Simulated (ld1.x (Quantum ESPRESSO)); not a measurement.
# Pseudopotential generation for iridium: TM, LDA (PW92)

Task: generate the file, and judge it by its errors in other configurations, its logarithmic derivatives, its ghosts and its cutoff.

Program: ld1.x (Quantum ESPRESSO) 7.5. Reference atom: LDA (PW92), scalar-relativistic, spherical and spin-unpolarised. All values are calculated.

## (1) Settings

Typed settings, in words:

```json
{
 "element": "iridium (Ir, Z = 77)",
 "type": "norm-conserving Troullier–Martins (Kleinman–Bylander form)",
 "frozen core": "[Kr] 4d10 4f14 5s2",
 "valence charge": "15",
 "reference configuration": "5p6 5d7 6s2 6p0",
 "partial waves": "6s (bound): rc 2.60 bohr; 5p (bound): rc 1.75 bohr; 5d (bound): rc 1.45 bohr",
 "local potential": "the d channel",
 "core correction": "a·sin(br)/r model core inside 1.35 bohr"
}
```

An earlier all-electron run gives the scale for the radii.

All-electron outer shells of the reference configuration (LDA (PW92), scalar-relativistic, ld1.x):

```csv
shell,level (eV),outermost node (bohr),outermost maximum (bohr)
5s,-98.30,0.50,0.89
4f,-62.54,–,0.39
5p,-54.92,0.54,1.01
5d,-7.36,0.59,1.31
6s,-6.58,1.17,2.38
6p,-1.35,1.39,3.43
```

## (2) Generation

Input file Ir.in:

```
 &input
   title='Ir', zed=77., rel=1, dft='PW', iswitch=3,
   config='[Xe] 4f14 5d7 6s2 6p0',
   nld=3, rlderiv=2.85, eminld=-6.0, emaxld=5.0, deld=0.02
 /
 &inputp
   pseudotype=2, tm=.true., lloc=2,
   nlcc=.true., rcore=1.35,
   file_pseudopw='Ir.UPF', file_wfcaegen='ae.wfc', file_wfcncgen='nc.wfc', file_beta='beta', file_chi='chi'
 /
3
6S  1  0   2.00   0.00  2.60  2.60  0.0
5P  2  1   6.00   0.00  1.75  1.75  0.0
5D  3  2   7.00   0.00  1.45  1.45  0.0
 &test
   configts(1)='5p6 5d7 6s2 6p0'
 /
```

On the command line:

```console
$ ld1.x < Ir.in > Ir.out
```

Output in Ir.out (without the banner and most projector matrices):

```text
     Program LD1 v.7.5
     --------------------------- All-electron run ----------------------------

     Ir
     scalar relativistic calculation

     atomic number is 77.00
     dft =PW   lsd =0 sic =0 latt =0  beta=0.20 tr2=1.0E-14
     Exchange-correlation= PW
                           (   1   4   0   0   0   0   0)
     mesh =1277 r(mesh) = 100.10249 a.u. xmin = -7.00 dx = 0.01250
     1 Ry =  13.60569312 eV, c = 137.03599908

     n l     nl                  e(Ry)          e(Ha)          e(eV)
     1 0     1S 1( 2.00)     -5591.5124     -2795.7562    -76076.4021
     2 0     2S 1( 2.00)      -978.2355      -489.1177    -13309.5718
     2 1     2P 1( 6.00)      -850.1016      -425.0508    -11566.2216
     3 0     3S 1( 2.00)      -228.7718      -114.3859     -3112.5995
     3 1     3P 1( 6.00)      -191.3141       -95.6570     -2602.9609
     4 0     4S 1( 2.00)       -48.7543       -24.3771      -663.3359
     4 1     4P 1( 6.00)       -36.4659       -18.2330      -496.1443
     3 2     3D 1(10.00)      -150.0329       -75.0164     -2041.3010
     5 0     5S 1( 2.00)        -7.2248        -3.6124       -98.2977
     5 1     5P 1( 6.00)        -4.0369        -2.0184       -54.9245
     4 2     4D 1(10.00)       -21.3783       -10.6892      -290.8667
     4 3     4F 1(14.00)        -4.5965        -2.2983       -62.5389
     5 2     5D 1( 7.00)        -0.5406        -0.2703        -7.3556
     6 0     6S 1( 2.00)        -0.4839        -0.2420        -6.5842
     6 1     6P 1( 0.00)        -0.0989        -0.0495        -1.3462

     final scf error:  6.0E-15 reached in  28 iterations

     Etot =  -35634.989436 Ry,  -17817.494718 Ha, -484838.730706 eV

     Ekin =   39618.091542 Ry,   19809.045771 Ha,  539031.595642 eV
     Encl =  -88452.404794 Ry,  -44226.202397 Ha,-1203456.275620 eV
     Eh   =   13871.341209 Ry,    6935.670605 Ha,  188729.211698 eV
     Exc  =    -672.017393 Ry,    -336.008697 Ha,   -9143.262425 eV

     normalization and overlap integrals

     s(1S/1S) =  1.000000  <r> =   0.0174  <r2> =    0.0004  r(max) =   0.0108
     s(2S/2S) =  1.000000  <r> =   0.0736  <r2> =    0.0064  r(max) =   0.0620
     s(2P/2P) =  1.000000  <r> =   0.0663  <r2> =    0.0054  r(max) =   0.0514
     s(3S/3S) =  1.000000  <r> =   0.1906  <r2> =    0.0415  r(max) =   0.1749
     s(3P/3P) =  1.000000  <r> =   0.1914  <r2> =    0.0425  r(max) =   0.1749
     s(4S/4S) =  1.000000  <r> =   0.4236  <r2> =    0.2025  r(max) =   0.3990
     s(4P/4P) =  1.000000  <r> =   0.4508  <r2> =    0.2311  r(max) =   0.4195
     s(3D/3D) =  1.000000  <r> =   0.1733  <r2> =    0.0352  r(max) =   0.1414
     s(5S/5S) =  1.000000  <r> =   0.9766  <r2> =    1.0710  r(max) =   0.8880
     s(5P/5P) =  1.000000  <r> =   1.1329  <r2> =    1.4540  r(max) =   1.0062
     s(4D/4D) =  1.000000  <r> =   0.4787  <r2> =    0.2651  r(max) =   0.4247
     s(4F/4F) =  1.000000  <r> =   0.5352  <r2> =    0.3510  r(max) =   0.3940
     s(5D/5D) =  1.000000  <r> =   1.7208  <r2> =    3.5710  r(max) =   1.3083
     s(6S/6S) =  1.000000  <r> =   2.8821  <r2> =    9.5138  r(max) =   2.3838
     s(6P/6P) =  1.000000  <r> =   4.4705  <r2> =   23.6944  r(max) =   3.4253

     ------------------------ End of All-electron run ------------------------

     --------------------- Generating NC pseudopotential ---------------------

      Generating local pot.: lloc=2, matching radius rcloc =   1.4500

      Computing core charge for nlcc:

       r > 1.36 : true rho core
       r < 1.36 : rho core = a sin(br)/r    a=   3.18  b=   2.02

      Integrated core pseudo-charge :   2.66

      Wfc   6S  rcut= 2.602  Using Troullier-Martins method

      Wfc   5P  rcut= 1.744  Using Troullier-Martins method

     ------------------- End of pseudopotential generation -------------------

     [... the all-electron block is printed once more ...]


     Computing logarithmic derivative in   2.85755
     Computing logarithmic derivative in   2.85755
     Computing the partial wave expansion
     R is outside the sphere for l=    0 j= 0.00
     R is outside the sphere for l=    1 j= 0.00
       no projector for channel:   2

     ---------------------- Testing the pseudopotential ----------------------

     Ir
     scalar relativistic calculation

     atomic number is 77.00   valence charge is 15.00
     dft =PW   lsd =0 sic =0 latt =0  beta=0.20 tr2=1.0E-14
     mesh =1277 r(mesh) = 100.10249 xmin = -7.00 dx = 0.01250

     n l     nl             e AE (Ry)        e PS (Ry)    De AE-PS (Ry)
     2 1     5P   1( 6.00)       -4.03688       -4.03688        0.00000
     3 2     5D   1( 7.00)       -0.54062       -0.54062       -0.00000
     1 0     6S   1( 2.00)       -0.48393       -0.48393        0.00000
     3 1     6P   1( 0.00)       -0.09895       -0.08703       -0.01192  !

     eps = 3.5E-15  iter =  8

     Etot =  -35634.989436 Ry,  -17817.494718 Ha, -484838.730706 eV
     Etotps =  -155.510629 Ry,     -77.755314 Ha,   -2115.829893 eV

     Ekin =      57.400469 Ry,      28.700235 Ha,     780.973172 eV
     Encl =    -320.921756 Ry,    -160.460878 Ha,   -4366.362934 eV
     Ehrt =     127.860664 Ry,      63.930332 Ha,    1739.632963 eV
     Ecxc =     -21.330082 Ry,     -10.665041 Ha,    -290.210544 eV
     (Ecc =      -2.605296 Ry,      -1.302648 Ha,     -35.446858 eV)
     Epseu=       1.480075 Ry,       0.740038 Ha,      20.137450 eV

     ---------------------- End of pseudopotential test ----------------------
```

Run time: 3.3 s. Hardware: 1 thread of Intel Xeon Platinum 8375C at 2.90GHz, shared host. This counts the later configuration tests of the new file too.

All-electron and pseudo partial waves u(r) = r·R(r), from the program's wave files:

```
r (bohr)    5p AE   5p PS    6s AE   6s PS
   0.130   0.3910  0.0425  -0.1355  0.0143
   0.260  -0.2941  0.1633   0.1232  0.0294
   0.390  -0.5562  0.3428   0.1626  0.0464
   0.520  -0.0780  0.5515  -0.0667  0.0661
   0.650   0.4963  0.7549  -0.2577  0.0898
   0.780   0.8883  0.9194  -0.3164  0.1186
   0.910   1.0708  1.0198  -0.2634  0.1536
   1.040   1.0973  1.0447  -0.1446  0.1959
   1.170   1.0299  1.0001   0.0008  0.2460
   1.300   0.9159  0.9049   0.1471  0.3034
   1.430   0.7862  0.7839   0.2798  0.3664
   1.560   0.6586  0.6584   0.3926  0.4320
   1.690   0.5423  0.5423   0.4834  0.4960
   1.820   0.4408  0.4408   0.5531  0.5537
   1.950   0.3548  0.3548   0.6037  0.6012
   2.080   0.2836  0.2836   0.6378  0.6358
   2.210   0.2254  0.2254   0.6579  0.6571
   2.340   0.1783  0.1783   0.6664  0.6662
   2.470   0.1406  0.1406   0.6656  0.6656
   2.600   0.1105  0.1105   0.6573  0.6573
   2.730   0.0866  0.0866   0.6432  0.6432
   2.860   0.0678  0.0678   0.6247  0.6247
   2.990   0.0530  0.0530   0.6028  0.6028
   3.120   0.0413  0.0413   0.5786  0.5786
   3.250   0.0322  0.0322   0.5528  0.5528
   3.380   0.0250  0.0250   0.5260  0.5260
```

[end of part 1 of 2]
